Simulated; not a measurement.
# Sr3ReSb2: one candidate structure, part 2 of 2

Aim: relax Sr3ReSb2 from this start, MAX phase (312) type (P6_3/mmc, No. 194), and see where it ends.

DFT PBE, scalar-relativistic, plane waves, PAW.

## (4) The relaxation

Contents of input.yaml:

```yaml
crystal:
  lattice:
    - [3.7995119668, 0.0, 0.0]
    - [-1.8997559834, 3.2904738853, 0.0]
    - [0.0, 0.0, 29.7738182306]
  atoms:
    - { symbol: Sr, position: [0.0, 0.0, 0.5] }
    - { symbol: Sr, position: [0.0, 0.0, 0.0] }
    - { symbol: Sr, position: [0.3333333333, 0.6666666667, 0.3250301122] }
    - { symbol: Sr, position: [0.6666666667, 0.3333333333, 0.8250301122] }
    - { symbol: Sr, position: [0.6666666667, 0.3333333333, 0.6749698878] }
    - { symbol: Sr, position: [0.3333333333, 0.6666666667, 0.1749698878] }
    - { symbol: Re, position: [0.0, 0.0, 0.25] }
    - { symbol: Re, position: [0.0, 0.0, 0.75] }
    - { symbol: Sb, position: [0.3333333333, 0.6666666667, 0.915418527] }
    - { symbol: Sb, position: [0.6666666667, 0.3333333333, 0.415418527] }
    - { symbol: Sb, position: [0.6666666667, 0.3333333333, 0.084581473] }
    - { symbol: Sb, position: [0.3333333333, 0.6666666667, 0.584581473] }
basis:
  ecutwfc: 420
kpoints:
  mp_grid: { grid: [12, 12, 2] }
hamiltonian:
  xc: pbe
scf:
  occupations: { method: gaussian, width: 0.1 }
output:
  forces: true
  stress: true
  eigenvalues: true
relax:
  adjacent_minimum: "off"
  f_tol: 0.01
  max_steps: 80
  cell: { stress_tol: 0.05 }
```

The run is started by

```sh
$ dft run input.yaml --threads 1 --pin off --max-ram 2560MiB --backend cpu --events-out ev --progress --plain --runs-dir out
```

The log of the run:

```text
Warning: RAYON_NUM_THREADS=1 ignored (pool sized by the plan → 1); use --threads N
Engine: dft, aarch64-unknown-linux-gnu
Pseudopotentials: kind: paw
Pseudopotential: Sr, paw, valence charge 10, recommended cutoff 420 eV (normal), Sr.paw
Pseudopotential: Re, paw, valence charge 15, recommended cutoff 420 eV (normal), Re.paw
Pseudopotential: Sb, paw, valence charge 15, recommended cutoff 420 eV (normal), Sb.paw
Functional definition: PBE
  parameter kappa = 0.804
  parameter beta = 0.06672455060314922
  exchange = pbe_x(kappa = kappa, mu = beta*pi^2/3)
  correlation = pbe_c(beta = beta)
Crystal: 12 atoms, lattice volume = 372.238 Å³
Basis set: ecut = 420 eV, 7287 PW (Γ), exchange–correlation on 54×54×400 points (8 copies of the dense FFT grid, shifted against one another)
Bands: 90, of which v1, the nominal top of the filled ones, is band 75 counted from 1 (74 counted from 0)
Symmetry: 24 space group operations
Space group: P63/mmc (ITA 194), of the structure as read, at distance tolerance 7.2e-5 Å
k-points: 38 of 288
Non-local potential: Sr, projectors of the file, l = 0: 3, l = 1: 2, l = 2: 2
Non-local potential: Re, projectors of the file, l = 0: 3, l = 1: 2, l = 2: 2, l = 3: 1
Non-local potential: Sb, projectors of the file, l = 0: 2, l = 1: 2, l = 2: 2, l = 3: 2
PAW form: soft (Blöchl's): semilocal exchange-correlation on the pseudo side does not see the compensation charge
PAW one-centre angular grid: Sr, 110 points (default); XC on 64 Gauss nodes
PAW one-centre angular grid: Re, 590 points (default); XC on 64 Gauss nodes
PAW one-centre angular grid: Sb, 590 points (default); XC on 64 Gauss nodes
Initial density: superposition of atomic densities (neutral atoms: chi_scale 0, normalization atom), corrected by the library's trained network
Initial wavefunctions: pseudopotential atomic-orbital guess
Functional: x = pbe(κ = 0.804, μ = 0.2195149727645171), c = pbe(β = 0.06672455060314922)
SCF iter   1: F=—  HF=-68935.681841 eV  |F-HF|=—  |Δ(HF+E_count)|=         —  Δρ=6.00e-3  dr2=2.24e0  ethr=1.77e-3  ⟨swp⟩=9.5  Hψ=15893  notcnv=0
preconditioner: auto → Kerker (q_TF=auto, 2.345 Å⁻¹)  [metal: Δε(μ)=0.003 eV  Ē_g=4.355 eV  σ=0.100 eV  W_gap=0.02  n_scr=100 (ndim 8)  ℏωp=13.1 eV  f_vac=0.000  D(μ)=16.39/eV (n_scr^D=140)]
SCF iter   2: F=—  HF=-68935.662865 eV  |F-HF|=—  |Δ(HF+E_count)|=   1.90e-2  Δρ=2.61e-3  dr2=5.59e-1  ethr=1.49e-3  ⟨swp⟩=1.1  Hψ=3957  notcnv=0
SCF iter   3: F=—  HF=-68935.650699 eV  |F-HF|=—  |Δ(HF+E_count)|=   1.22e-2  Δρ=7.19e-4  dr2=1.08e-2  ethr=3.73e-4  ⟨swp⟩=1.0  Hψ=3194  notcnv=0  defer=1
SCF iter   4: F=—  HF=-68935.650591 eV  |F-HF|=—  |Δ(HF+E_count)|=   1.07e-4  Δρ=2.59e-4  dr2=7.97e-4  ethr=7.18e-6  ⟨swp⟩=2.0  Hψ=3633  notcnv=0  defer=1
SCF iter   5: F=—  HF=-68935.650656 eV  |F-HF|=—  |Δ(HF+E_count)|=   6.47e-5  Δρ=7.43e-5  dr2=4.91e-5  ethr=5.31e-7  ⟨swp⟩=2.1  Hψ=3866  notcnv=0  defer=1
SCF iter   6: F=—  HF=-68935.650574 eV  |F-HF|=—  |Δ(HF+E_count)|=   8.22e-5  Δρ=2.29e-5  dr2=1.25e-5  ethr=3.28e-8  ⟨swp⟩=2.1  Hψ=4638  notcnv=0  defer=1
SCF iter   7: F=—  HF=-68935.650574 eV  |F-HF|=—  |Δ(HF+E_count)|=   4.60e-8  Δρ=7.54e-6  dr2=5.99e-7  ethr=8.34e-9  ⟨swp⟩=1.3  Hψ=3236  notcnv=0  defer=1
SCF iter   8: F=-68935.650574 eV  HF=-68935.650574 eV  |F-HF|=1.92e-8  |Δ(HF+E_count)|=   1.73e-8  Δρ=2.68e-6  dr2=3.44e-8  ethr=6.67e-11  ⟨swp⟩=12.3  Hψ=17881  notcnv=0
SCF 1 converged in 8 iterations: F = -68935.650574 eV  dr2 = 3.44e-8
relax step   1: F+E_penalty+E_count = -68935.65057362 eV  Δ(F+E_penalty+E_count) = +0.000e0 eV  max|allowed force component| = 5.146e-2 eV/Å  Δτ_max = 0.0000 Å  P = +0.014 GPa  Ω = 372.238 Å³  (8 SCF iters, dr2 threshold 1.00e-7 eV, accepted)
[... 15 lines left out ...]
relax step   2: F+E_penalty+E_count = -68935.65344386 eV  Δ(F+E_penalty+E_count) = -2.870e-3 eV  max|allowed force component| = 4.727e-2 eV/Å  Δτ_max = 0.0108 Å  P = -0.150 GPa  Ω = 371.988 Å³  energy of the carried Pulay correction = +3.293e-5 eV  (8 SCF iters, dr2 threshold 2.19e-7 eV, accepted)
[... 12 lines left out ...]
relax step   3: F+E_penalty+E_count = -68935.65504411 eV  Δ(F+E_penalty+E_count) = -1.600e-3 eV  max|allowed force component| = 1.041e-2 eV/Å  Δτ_max = 0.0059 Å  P = -0.027 GPa  Ω = 370.917 Å³  energy of the carried Pulay correction = +1.742e-4 eV  (7 SCF iters, dr2 threshold 1.40e-7 eV, accepted)
[... 13 lines left out ...]
relax step   4: F+E_penalty+E_count = -68935.65528677 eV  Δ(F+E_penalty+E_count) = -2.427e-4 eV  max|allowed force component| = 2.255e-3 eV/Å  Δτ_max = 0.0018 Å  P = +0.010 GPa  Ω = 370.387 Å³  energy of the carried Pulay correction = +2.441e-4 eV  (8 SCF iters, dr2 threshold 6.78e-9 eV, accepted)
[... 19 lines left out ...]
relax step   5: F+E_penalty+E_count = -68935.65499282 eV  Δ(F+E_penalty+E_count) = +2.939e-4 eV  max|allowed force component| = 2.244e-3 eV/Å  Δτ_max = 0.0000 Å  P = +0.011 GPa  Ω = 370.387 Å³  stress off target by 2.69e-2 GPa  SCF on the basis re-selected at this cell (its energy is not comparable with the rows above)  (9 SCF iters)
basis re-selected at this cell: Δ(F+E_penalty+E_count) = +2.939e-4 eV, ΔP = +0.000 GPa vs the last step (what re-selecting the basis moved, of the pressure what is left beyond the Pulay correction that the steps carried, after the strain that the cell walked since its last selection, with what the two solves' SCF thresholds leave and, on support functions, any second-order correction that the steps lacked; it is no measure of the basis error at this ecutwfc). The dense FFT grid was sized anew with the basis: this SCF ran on 27×27×216 points, the steps before it on 27×27×200, so part of this shift can come from that change (see relax.cell in the input reference). This SCF's stress stands 2.69e-2 GPa from its target on what of the cell is left free (relax.cell.stress_tol is 5.00e-2 GPa) and its largest allowed force component is 2.24e-3 eV/Å (relax.f_tol is 1.00e-2 eV/Å): within both
SCF converged after 9 iterations
Free energy (F): -68935.654993 eV
Harris-Foulkes:  -68935.654993 eV  (|F-HF|=0.00e0)
Internal energy: -68935.553772 eV  (E = F + TS)
E sigma→0 (E₀):  -68935.604382 eV
Entropy (-TS):   -0.101221 eV (-8.435 meV/atom)
Fermi energy:    9.553298 eV
--- Per-component energies (eV) ---
  E_band       = -1690.161662
  E_kinetic    = 3371.045921
  E_local      = -13334.882986  (includes V_loc(G=0)·N_el)
  E_nonlocal   = 2772.913212
  E_hartree    = 4983.381621
  E_xc         = -2391.689274
  E_vxc        = -1953.071640  (∫ρ·V_xc dr)
  E_paw        = -51791.240934  (= ΣΔE_a)
  E_vpaw       = -2512.929248  (= ΣTr[D̂ρ^β])
  E_aug_tail   = -0.000162  (compensation charges beyond the density's cutoff)
  E_ewald      = -12545.081170
  E_smearing   = -0.101221  (= −TS)
  E_closure    = 0.000000  (closes the sum)
  Σ components = -68935.654993   (vs F -68935.654993, Δ=0.00e0)
--- Forces (eV/Å), atoms counted from 1 ---
  atom   1  Sr    -0.00000000     0.00000000     0.00000000
  atom   2  Sr    -0.00000000    -0.00000000     0.00000000
  atom   3  Sr    -0.00000000    -0.00000000    -0.00224374
  atom   4  Sr    -0.00000000     0.00000000    -0.00224374
  atom   5  Sr    -0.00000000     0.00000000     0.00224374
  atom   6  Sr    -0.00000000    -0.00000000     0.00224374
  atom   7  Re    -0.00000000     0.00000000    -0.00000000
  atom   8  Re     0.00000000    -0.00000000     0.00000000
  atom   9  Sb    -0.00000000     0.00000000     0.00031510
  atom  10  Sb     0.00000000    -0.00000000     0.00031510
  atom  11  Sb    -0.00000000    -0.00000000    -0.00031510
  atom  12  Sb     0.00000000     0.00000000    -0.00031510
  max |Σ_I F_I| component: 1.30e-16 eV/Å
--- Stress (GPa, compression-positive) ---
        0.002640       0.000000       0.000000
        0.000000       0.002640       0.000000
        0.000000       0.000000       0.026944
  P = ⅓ Tr σ = 0.0107 GPa (0.107 kbar)
--- Band table (eV; the first three rows and the last of 38) ---
  k-point 0: bands = ["-69.4435", "-69.4435", "-31.4134", "-31.4134", "-31.4134", "-31.4134", "-31.1246", "-31.1245", "-26.1649", "-26.1649", "-25.3146", "-25.3146", "-25.3088", "-25.3088", "-19.1631", "-19.1631", "-19.1631", "-19.1631", "-19.1630", "-19.1630", "-19.1630", "-19.1630", "-19.0625", "-19.0625", "-19.0625", "-19.0625", "-19.0624", "-19.0624", "-19.0624", "-19.0624", "-19.0291", "-19.0291", "-19.0289", "-19.0289", "-8.2570", "-8.2570", "-8.0295", "-8.0295", "-8.0295", "-8.0295", "-7.4327", "-7.4319", "-7.3615", "-7.3607", "-7.1949", "-7.1949", "-7.1949", "-7.1949", "-7.1947", "-7.1947", "-7.1947", "-7.1947", "-0.5006", "-0.4950", "-0.1988", "-0.1919", "5.0768", "5.2915", "5.6318", "6.1847", "6.6728", "7.1677", "8.0410", "8.4039", "8.4293", "9.1849", "9.1849", "9.1850", "9.1850", "9.3568", "9.5649", "9.5649", "9.5662", "9.5662", "10.0120", "10.5583", "11.0852", "11.0852", "11.1275", "11.1275", "11.7209", "11.7209", "11.8332", "11.8332", "12.0519", "12.1962", "12.8770", "12.8770", "13.0913", "13.0913"]
[... 3 lines left out ...]
--- Relaxed structure (4 steps of the walk, 4 accepted, 1 SCFs on fresh bases) ---
  F+E_penalty+E_count = -68935.65499282 eV   max|allowed force component| = 2.244e-3 eV/Å   (the final SCF, on the basis selected at the relaxed cell)
  cell:  # Å, volume = 370.3874 Å³
    - [3.7801892770021333, 0.0, 0.0]
    - [-1.8900946385010666, 3.2737399449973776, 0.0]
    - [0.0, 0.0, 29.929429735277512]
  atoms:
    - { symbol: Sr, position: [9.342124127535416e-35, -2.081083501084678e-34, 0.5] }
    - { symbol: Sr, position: [-1.4491176353280114e-35, -3.0565913922181203e-34, -5.00700976818426e-21] }
    - { symbol: Sr, position: [0.3333333333333333, 0.6666666666666666, 0.325249635405248] }
    - { symbol: Sr, position: [0.6666666666666666, 0.3333333333333333, 0.825249635405248] }
    - { symbol: Sr, position: [0.6666666666666666, 0.3333333333333333, 0.674750364594752] }
    - { symbol: Sr, position: [0.3333333333333333, 0.6666666666666666, 0.174750364594752] }
    - { symbol: Re, position: [3.598819706190609e-33, 6.561916414357625e-33, 0.25] }
    - { symbol: Re, position: [-3.9836278552851624e-33, -7.251275324091925e-33, 0.75] }
    - { symbol: Sb, position: [0.3333333333333333, 0.6666666666666666, 0.9152894538225939] }
    - { symbol: Sb, position: [0.6666666666666666, 0.3333333333333333, 0.41528945382259375] }
    - { symbol: Sb, position: [0.6666666666666666, 0.3333333333333333, 0.08471054617740628] }
    - { symbol: Sb, position: [0.3333333333333333, 0.6666666666666666, 0.5847105461774063] }
```

It took 12 min on 1 thread of Arm Neoverse N1, shared host; peak memory 1.2 GiB.

Step by step:

```csv
step,energy from step 1 (eV/cell),largest force component (eV/Å),pressure (GPa),volume (Å³)
1,0.0000,0.0515,0.01,372.24
2,-0.0029,0.0473,-0.15,371.99
3,-0.0045,0.0104,-0.03,370.92
4,-0.0047,0.0023,0.01,370.39
5,-0.0044,0.0022,0.01,370.39
```

Step 1 is the start. Step 5 repeats the geometry before it on a plane-wave basis chosen anew for that cell, so its energy need not be comparable with the rows above.

|  | before | after | change |
| --- | --- | --- | --- |
| a (Å) | 3.800 | 3.780 | -0.5 % |
| b (Å) | 3.800 | 3.780 | -0.5 % |
| c (Å) | 29.774 | 29.929 | +0.5 % |
| volume (Å³/atom) | 31.02 | 30.87 | -0.5 % |
| shortest distance (Å) | 3.131 | 3.136 | +0.2 % |
| space group (0.01 Å) | P6_3/mmc | P6_3/mmc | same |

Forces and stress were held to the start's 24 operations: a distortion of lower symmetry was not tested.

## (5) Results

The summary covers parts 1 to 2. Changes of volume or cell count from the first structure of part 1.

Formation energies count from the elements, computed with the same settings in runs not shown here.

```
                          quantity                                                                        value
                              cell  a = 3.780 Å, b = 3.780 Å, c = 29.929 Å, α = 90.00°, β = 90.00°, γ = 120.00°
                       space group                                                           P6_3/mmc (No. 194)
                            volume                                                                30.87 Å³/atom
                   gap on the mesh                                                                 none (metal)
formation energy from the elements                                                               +0.319 eV/atom
```

**Reading.** The space group stayed P6_3/mmc, and from the first guess the volume went from 27.52 to 30.87 Å³/atom. The formation energy of +0.32 eV/atom is positive, so the elements lie lower than this structure; another structure of the compound can lie lower. Spin-orbit coupling is left out for Re, Sb.
